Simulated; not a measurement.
# HfSi: the cost of one run

Method: DFT PBE, scalar-relativistic, plane waves, PAW.

1 further run of the same task is left out (set aside as unsound or not needed).

**1. Starting point**

The structure is tetragonal, space group P4/mmm (No. 123). The conventional cell has a = 3.103 Å, b = 3.103 Å, c = 3.650 Å, α = 90.00°, β = 90.00°, γ = 90.00°. Hf (site symmetry 4/mmm) has 8 Ir at 2.85 Å and 4 Hf at 3.10 Å as nearest neighbours. Ir (site symmetry 4/mmm) is surrounded by 8 Hf at 2.85 Å and 4 Ir at 3.10 Å.

Structure file:

```cif
data_structure
_symmetry_space_group_name_H-M 'P 1'
_symmetry_Int_Tables_number 1
_cell_length_a 3.1030
_cell_length_b 3.1030
_cell_length_c 3.6498
_cell_angle_alpha 90.000
_cell_angle_beta 90.000
_cell_angle_gamma 90.000
_cell_volume 35.14
loop_
_atom_site_label
_atom_site_type_symbol
_atom_site_fract_x
_atom_site_fract_y
_atom_site_fract_z
_atom_site_occupancy
Hf1 Hf 0.50000 0.50000 0.00000 1
Ir1 Ir 0.00000 0.00000 0.50000 1
```

It goes back to an entry of the Materials Project, which need not be the stable form.

It is the result of an earlier relaxation at this level (volume 17.57 Å³/atom; gap on the mesh: none (metal)).

**2. Swap Ir → Si**

The start of HfSi: fractional positions of relaxed HfIr, cell scaled by 0.934, a guess from tabulated radii.

**3. Quick check of gap, pressure and forces (HfSi)**

Contents of input.yaml:

```yaml
crystal:
  lattice:
    - [2.8977582045, 0.0, 0.0]
    - [0.0, 2.8977582045, 0.0]
    - [0.0, 0.0, 3.4084563362]
  atoms:
    - { symbol: Hf, position: [0.5, 0.5, 0.0] }
    - { symbol: Si, position: [0.0, 0.0, 0.5] }
basis:
  ecutwfc: 420
kpoints:
  mp_grid: { grid: [6, 6, 6] }
hamiltonian:
  xc: pbe
scf:
  occupations: { method: gaussian, width: 0.1 }
output:
  forces: true
  stress: true
  eigenvalues: true
```

Q: Estimate wall time and peak memory on 1 thread of an x86-64 CPU, shared host.

About 1.1 s, with a peak of 0.36 GiB.
